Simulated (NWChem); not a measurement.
Molecule: C$_{3}$H$_{7}$N; SMILES C=CCN

```xyz
11

C      0.0385     1.8462    -0.2508
C      0.2494     0.6903     0.3798
C     -0.5496    -0.5652     0.1587
N      0.3477    -1.6898    -0.1428
H     -0.7524     1.9571    -0.9906
H      0.6402     2.7285    -0.0495
H      1.0568     0.5999     1.1063
H     -1.0820    -0.8209     1.0863
H     -1.3234    -0.3751    -0.6069
H      0.7876    -1.5375    -1.0491
H     -0.1905    -2.5509    -0.2226
```
Atoms are numbered in this order, from 1.

Computed with NWChem. Pople sets run with spherical d functions. The geometry was optimised at B3LYP/6-31G* (spherical d). Total energies compare along this basis series because the functional is fixed.

```csv
level,basis functions,energy (Ha),highest occupied level (eV),orbital gap (eV),dipole (D)
PBE/STO-3G,27,-170.8424,-2.03,4.31,1.41
PBE/3-21G,50,-172.0550,-4.41,4.22,1.48
PBE/6-31G*,70,-173.0023,-5.03,4.71,1.33
PBE/6-31+G*,86,-173.0154,-5.52,4.63,1.42
PBE/6-311G**,114,-173.0614,-5.28,4.61,1.30
PBE/6-311++G**,137,-173.0680,-5.59,4.59,1.34
```
